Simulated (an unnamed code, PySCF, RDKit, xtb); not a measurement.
# CH3F2OSi: a search for the lowest isomer, part 2 of 2

Only the formula CH3F2OSi is given (odd number of electrons). Aim: find the structure of lowest free energy at 400 K, then its properties.

xtb, the unnamed code and PySCF; isolated molecules.

## Step 12: c319a at CCSD(T)/def2-SVP

File input.yaml:

```yaml
crystal:
  periodic: [false, false, false]
  atoms:
    - symbol: C
      position_ang: [-1.632709, -1.547785, 0.132724]
    - symbol: F
      position_ang: [0.139042, -2.659036, -2.619597]
    - symbol: F
      position_ang: [1.238664, -0.882490, -1.116775]
    - symbol: O
      position_ang: [-1.409596, -1.068330, -1.124204]
    - symbol: Si
      position_ang: [-0.049081, -1.168059, -2.043200]
    - symbol: H
      position_ang: [-2.646083, -1.402327, 0.508611]
    - symbol: H
      position_ang: [-0.775283, -1.680181, 0.798517]
    - symbol: H
      position_ang: [-0.147275, -0.204683, -3.140490]
basis:
  gaussian: {orbitals: def2-SVP}
magnetization: {spin_polarized: true, initial_magnetization: 1}
correlation: {method: ccsd_t, frozen_orbitals: {O: 1, C: 1, F: 1, H: 0, Si: 5}}
scf: {omitted_lower_state_checks: [cluster_reference]}
```

On the command line:

```console
$ dft run input.yaml --threads 2 --pin off --max-ram 4350MiB --events-out events.jsonl --progress --plain --runs-dir runs
```

What it wrote (excerpt; [...] marks lines left out):

```text
Warning: RAYON_NUM_THREADS=2 ignored (pool sized by the plan → 2); use --threads N
Functional definition: HF
  name "HF"
[...]
853 factors; integrals over basis functions are off by at most 1.1e-3 eV
[...]
mean field -16383.02234563 eV, -602.0649663904 hartree, gradient 2.9e-6 eV, S^2 0.761029; 0 other end points of the search recorded, 0 dependent functions left out
9 core orbitals not correlated: weight in the atoms' cores, before any rotation towards them, 1.000 or more for the frozen orbitals, at most 0.000 for the correlated occupied ones
reference -16383.02234563 eV, -602.0649663904 hartree; 16, 15 occupied and 64, 65 virtual orbitals, 853 factors
second order -20.60048488 eV of doubles, -0.00000000 eV of singles
cycle   1  -20.81521695 eV  change   -2.1e-1 eV  update   1.0e-1
[...]
cycle  10  -21.41488371 eV  change    1.6e-5 eV  update   1.5e-5
perturbative correction -0.40451326 eV, -0.0148655879 hartree
Total energy: -16404.84174259 eV, -602.8668144392 hartree
Checks for a lower state left out: cluster_reference
```

It took 21 s on 2 threads of Arm Neoverse V2, shared host; peak memory 0.67 GiB.

## Step 13: Free energies and the winner

Energies in kcal/mol from c030b; G adds the thermal terms to the CCSD(T)/def2-SVP + MP2/def2-TZVPP - MP2/def2-SVP energy. The columns left of the relaxed level are at the tight-binding geometries.

```
label            SMILES     spin  GFN2-xTB  HF/STO-3G  r2SCAN-D4/def2-SVP  B3LYP-D3(BJ)/def2-SVP  HF/def2-SVP  MP2/def2-SVP  CCSD(T)/def2-SVP + MP2/def2-TZVPP - MP2/def2-SVP     G  share at equilibrium     T1
c030b  [CH2][Si](O)(F)F  doublet       0.0        0.0                 0.0                    0.0          0.0           0.0                                               0.0   0.0               100.0 %  0.011
c319a   [CH2]O[SiH](F)F  doublet      -8.5        9.6                21.0                   17.1         20.3          20.2                                              22.5  22.1               < 0.1 %  0.014
c767a        CO[Si](F)F  doublet      -4.9        8.8                20.4                   16.7         25.6          18.5                                              21.5  23.6               < 0.1 %  0.014
```

Lowest found: c030b, `[CH2][Si](O)(F)F`, a doublet of point group Cs. Bond lengths: C1–Si5 1.823 Å, F2–Si5 1.619 Å, F3–Si5 1.619 Å, O4–Si5 1.639 Å, C1–H6 1.094 Å, C1–H7 1.095 Å, O4–H8 0.965 Å. Angles: C1–Si5–F2 111.7°, C1–Si5–F3 111.8°, C1–Si5–O4 109.1°, F2–Si5–F3 103.4°, F2–Si5–O4 110.4°, F3–Si5–O4 110.3°, Si5–C1–H6 121.7°, Si5–C1–H7 122.5°, Si5–O4–H8 118.8°, H6–C1–H7 115.8°.

```xyz
8

C    -1.9449   -2.1241   -0.2626
F     0.8679   -1.9662   -0.7016
F    -0.5064    0.0425   -1.4336
O    -0.7482   -2.2336   -2.8162
Si   -0.5724   -1.5717   -1.3269
H    -2.7309   -2.7878   -0.6359
H    -2.0373   -1.8165    0.7838
H    -0.0940   -2.0306   -3.4953
```

## Step 14: Density, orbitals and dipole (PBE0/def2-TZVPD)

File input.yaml:

```yaml
crystal:
  periodic: [false, false, false]
  atoms:
    - {symbol: C, position_ang: [-1.944862, -2.124139, -0.262572]}
    - {symbol: F, position_ang: [0.867947, -1.966198, -0.701559]}
    - {symbol: F, position_ang: [-0.506426, 0.042532, -1.433562]}
    - {symbol: O, position_ang: [-0.748200, -2.233604, -2.816220]}
    - {symbol: Si, position_ang: [-0.572352, -1.571658, -1.326901]}
    - {symbol: H, position_ang: [-2.730863, -2.787762, -0.635885]}
    - {symbol: H, position_ang: [-2.037322, -1.816463, 0.783751]}
    - {symbol: H, position_ang: [-0.093963, -2.030557, -3.495339]}
basis:
  gaussian: {orbitals: def2-TZVPD}
magnetization: {spin_polarized: true, initial_magnetization: 1}
hamiltonian: {xc: pbe0}
output: {forces: true, orbitals: {seedname: orbitals}}
```

On the command line:

```console
$ dft run input.yaml --threads 2 --pin off --max-ram 4350MiB --events-out events.jsonl --progress --plain --runs-dir runs
```

What it wrote (excerpt; [...] marks lines left out):

```text
Warning: RAYON_NUM_THREADS=2 ignored (pool sized by the plan → 2); use --threads N
Functional definition: PBE0
  name "PBE0"
[...]
1201 factors; their error is unknown
[...]
mean field -16440.30470208 eV, -604.1700541626 hartree, gradient 3.0e-5 eV, S^2 0.754293; 0 other end points of the search recorded, 0 dependent functions left out
[...]
reference -16440.30474777 eV, -604.1700558418 hartree; 25, 24 occupied and 202, 203 virtual orbitals, 1201 factors
[...]
Atom 3 at    -0.748200    -2.233604    -2.816220 Å, force     0.245815     0.327843     0.439411 eV/Å
Atom 4 at    -0.572352    -1.571658    -1.326901 Å, force     0.704521     0.412157    -0.193167 eV/Å
Atom 5 at    -2.730863    -2.787762    -0.635885 Å, force     0.257330     0.218259     0.125334 eV/Å
Atom 6 at    -2.037322    -1.816463     0.783751 Å, force     0.034847    -0.098449    -0.344980 eV/Å
Atom 7 at    -0.093963    -2.030557    -3.495339 Å, force    -0.189741    -0.051895     0.215674 eV/Å
Dipole moment:    -0.196613    -0.162982    -0.080269 e Å
```

It took 11 s on 2 threads of Arm Neoverse V2, shared host; peak memory 0.7 GiB.

## Step 15: Frequencies after a tight-binding relaxation (GFN2-xTB)

File start.xyz:

```xyz
8
c030b
C     -1.944862    -2.124139    -0.262572
F      0.867947    -1.966198    -0.701559
F     -0.506426     0.042532    -1.433562
O     -0.748200    -2.233604    -2.816220
Si    -0.572352    -1.571658    -1.326901
H     -2.730863    -2.787762    -0.635885
H     -2.037322    -1.816463     0.783751
H     -0.093963    -2.030557    -3.495339
```

On the command line:

```console
$ xtb start.xyz --gfn 2 --ohess tight --uhf 1
```

What it wrote (excerpt; [...] marks lines left out):

```text
[...]
         ::                     SUMMARY                     ::
         :::::::::::::::::::::::::::::::::::::::::::::::::::::
         :: total energy             -19.011012073149 Eh    ::
         :: gradient norm              0.000194329276 Eh/a0 ::
         :: HOMO-LUMO gap              6.653987511106 eV    ::
         ::.................................................::
         :: SCC energy               -19.125449889266 Eh    ::
         :: -> isotropic ES            0.063614271428 Eh    ::
         :: -> anisotropic ES         -0.000534843914 Eh    ::
         :: -> anisotropic XC          0.001088767396 Eh    ::
         :: -> dispersion             -0.003965766900 Eh    ::
         :: repulsion energy           0.114437816117 Eh    ::
         :: add. restraining           0.000000000000 Eh    ::
         :: total charge               0.000000000000 e     ::
         :::::::::::::::::::::::::::::::::::::::::::::::::::::
[...]
          | TOTAL ENERGY              -19.011012073149 Eh   |
          | TOTAL ENTHALPY            -18.960890958140 Eh   |
          | TOTAL FREE ENERGY         -19.000322849131 Eh   |
          | GRADIENT NORM               0.000194288252 Eh/α |
[...]
```

## Step 16: The cation at the same geometry (PBE0/def2-TZVPD)

Changes to input.yaml since step 14:

```diff
@@ -12,5 +12,6 @@
 basis:
-  gaussian: {orbitals: def2-TZVPD}
-magnetization: {spin_polarized: true, initial_magnetization: 1}
-hamiltonian: {xc: pbe0}
-output: {forces: true, orbitals: {seedname: orbitals}}
+  gaussian:
+    orbitals: def2-TZVPD
+total_charge: 1
+hamiltonian:
+  xc: pbe0
```

On the command line:

```console
$ dft run input.yaml --threads 2 --pin off --max-ram 4350MiB --events-out events.jsonl --progress --plain --runs-dir runs
```

What it wrote (excerpt; [...] marks lines left out):

```text
Warning: RAYON_NUM_THREADS=2 ignored (pool sized by the plan → 2); use --threads N
Functional definition: PBE0
  name "PBE0"
[...]
1201 factors; their error is unknown
[...]
mean field -16429.79777167 eV, -603.7839315919 hartree, gradient 3.3e-5 eV, S^2 0.000000; 0 other end points of the search recorded, 0 dependent functions left out
reference -16429.79781546 eV, -603.7839332010 hartree; 24, 24 occupied and 203, 203 virtual orbitals, 1201 factors
Total energy: -16429.79781546 eV, -603.7839332010 hartree
```

Run time: 4.8 s. Hardware: 2 threads of Arm Neoverse V2, shared host.

Difference from the parent: 10.51 eV. Only this spin of the product was run; a higher spin can lie lower.

## Step 17: The anion at the same geometry (PBE0/def2-TZVPD)

Changes to input.yaml since step 16:

```diff
@@ -12,6 +12,5 @@
 basis:
-  gaussian:
-    orbitals: def2-TZVPD
-total_charge: 1
-hamiltonian:
-  xc: pbe0
+  gaussian: {orbitals: def2-TZVPD}
+total_charge: -1
+hamiltonian: {xc: {name: PBE0}}
+scf: {lower_state_search: off}
```

On the command line:

```console
$ dft run input.yaml --threads 2 --pin off --max-ram 4350MiB --events-out events.jsonl --progress --plain --runs-dir runs
```

What it wrote (excerpt; [...] marks lines left out):

```text
Warning: RAYON_NUM_THREADS=2 ignored (pool sized by the plan → 2); use --threads N
Functional definition: PBE0
  name "PBE0"
[...]
1201 factors; their error is unknown
[...]
mean field -16441.34579211 eV, -604.2083135158 hartree, gradient 1.2e-6 eV, S^2 0.000000; 0 other end points of the search recorded, 0 dependent functions left out
reference -16441.34583416 eV, -604.2083150609 hartree; 25, 25 occupied and 202, 202 virtual orbitals, 1201 factors
Total energy: -16441.34583416 eV, -604.2083150609 hartree
Checks for a lower state left out: stability, starts, cluster_reference, orbital_swaps, neighbouring_geometries, increment
```

It took 3.3 s on 2 threads of Arm Neoverse V2, shared host.

Parent less the species with the added electron: 1.04 eV.

## Step 18: The quartet at the same geometry (PBE0/def2-TZVPD)

Changes to input.yaml since step 17:

```diff
@@ -12,5 +12,8 @@
 basis:
-  gaussian: {orbitals: def2-TZVPD}
-total_charge: -1
-hamiltonian: {xc: {name: PBE0}}
-scf: {lower_state_search: off}
+  gaussian:
+    orbitals: def2-TZVPD
+magnetization:
+  spin_polarized: true
+  initial_magnetization: 3
+hamiltonian:
+  xc: {name: PBE0}
```

On the command line:

```console
$ dft run input.yaml --threads 2 --pin off --max-ram 4350MiB --events-out events.jsonl --progress --plain --runs-dir runs
```

What it wrote (excerpt; [...] marks lines left out):

```text
Warning: RAYON_NUM_THREADS=2 ignored (pool sized by the plan → 2); use --threads N
Functional definition: PBE0
  name "PBE0"
[...]
1201 factors; their error is unknown
[...]
mean field -16432.21697491 eV, -603.8728356714 hartree, gradient 3.6e-5 eV, S^2 3.757171; 4 other end points of the search recorded, 0 dependent functions left out
reference -16432.21702452 eV, -603.8728374943 hartree; 26, 23 occupied and 201, 204 virtual orbitals, 1201 factors
Total energy: -16432.21702452 eV, -603.8728374943 hartree
```

Wall time 20 s (2 threads of Arm Neoverse V2, shared host); peak memory 0.72 GiB.

It lies 8.09 eV above the doublet.

## Step 19: Stability of the SCF solution (PBE0/def2-SVP)

File input.py:

```python
# [CH2][Si](O)(F)F
from pyscf import gto, dft

mol = gto.Mole()
mol.atom = '''
C       -1.944862      -2.124139      -0.262572
F        0.867947      -1.966198      -0.701559
F       -0.506426       0.042532      -1.433562
O       -0.748200      -2.233604      -2.816220
Si      -0.572352      -1.571658      -1.326901
H       -2.730863      -2.787762      -0.635885
H       -2.037322      -1.816463       0.783751
H       -0.093963      -2.030557      -3.495339
'''
mol.spin = 1
mol.max_memory = 3100
mol.verbose = 3
mol.basis = 'def2-svp'
mol.build()

mf = dft.UKS(mol)
mf.xc = 'pbe0'
mf = mf.density_fit(auxbasis='def2-universal-jkfit')
mf.max_cycle = 100
mf.grids.level = 3
mf.kernel()
if not mf.converged:
    mf = mf.newton().run(mf.mo_coeff, mf.mo_occ)

energy = mf.e_tot
print('Final energy', energy)
mo_i, mo_e, stable_i, stable_e = mf.stability(internal=True, external=True, return_status=True)
print('stable: internal', stable_i, 'external', stable_e)
```

On the command line:

```console
$ OMP_NUM_THREADS=2 python input.py
```

What it wrote:

```text
WARN: HOMO -0.234588991178573 >= LUMO -0.234588991178571

converged SCF energy = -603.660468356519  <S^2> = 0.75374162  2S+1 = 2.0037381
Final energy -603.6604683565195
<class 'pyscf.df.df_jk.DFUKS'> wavefunction is stable in the internal stability analysis
<class 'pyscf.df.df_jk.DFUKS'> wavefunction is stable in the real -> complex stability analysis
<class 'pyscf.df.df_jk.DFUKS'> wavefunction has an UHF/UKS -> GHF/GKS instability
stable: internal True external False
```

The stability test raises a flag; for an open shell a flag towards a general spinor solution can be the free rotation of the spin.

## Step 20: Summary of results

This closing draws on all 2 parts.

```
                                                        quantity                                                                    value
                                          lowest structure found                                            [CH2][Si](O)(F)F, doublet, Cs
                                                   next finalist                      [CH2]O[SiH](F)F, doublet, 22.1 kcal/mol higher in G
                       share at equilibrium, among the finalists                                                                  100.0 %
                                                          funnel  84 starts, 52 minima at GFN2-xTB, 6 screening runs, 3 relaxed, 3 ranked
harmonic wavenumbers, lowest and highest (B3LYP-D3(BJ)/def2-SVP)                                                         48 and 3881 cm⁻¹
                             rotational constants, same geometry                                              0.1319, 0.1258, 0.1212 cm⁻¹
                                 dipole moment (PBE0/def2-TZVPD)                                                                   1.29 D
            HOMO energy (highest over α and β) (PBE0/def2-TZVPD)                                                                 -7.90 eV
             LUMO energy (lowest over α and β) (PBE0/def2-TZVPD)                                                                 -2.97 eV
              vertical ionisation energy (to the singlet cation)                                                                 10.51 eV
                                      vertical electron affinity                                                                  1.04 eV
                                   vertical quartet less doublet                                                                 +8.09 eV
```

What this shows: `[CH2][Si](O)(F)F` comes out lowest. The margin of 22.1 kcal/mol over the next finalist is beyond the usual error of the last level; it says nothing of structures that weren't ranked. HF/STO-3G, r2SCAN-D4/def2-SVP, B3LYP-D3(BJ)/def2-SVP, HF/def2-SVP and MP2/def2-SVP already put its bonding pattern lowest among the structures in one piece; GFN2-xTB favours the doublet [CH2]O[SiH](F)F (c090b, not a finalist). The stability test raises a flag; for an open shell a flag towards a general spinor solution can be the free rotation of the spin. The search is not exhaustive (a finite list of starts, one conformer a finalist), so a lower isomer can't be ruled out. Patterns outside the rules of the enumeration were met only by chance.
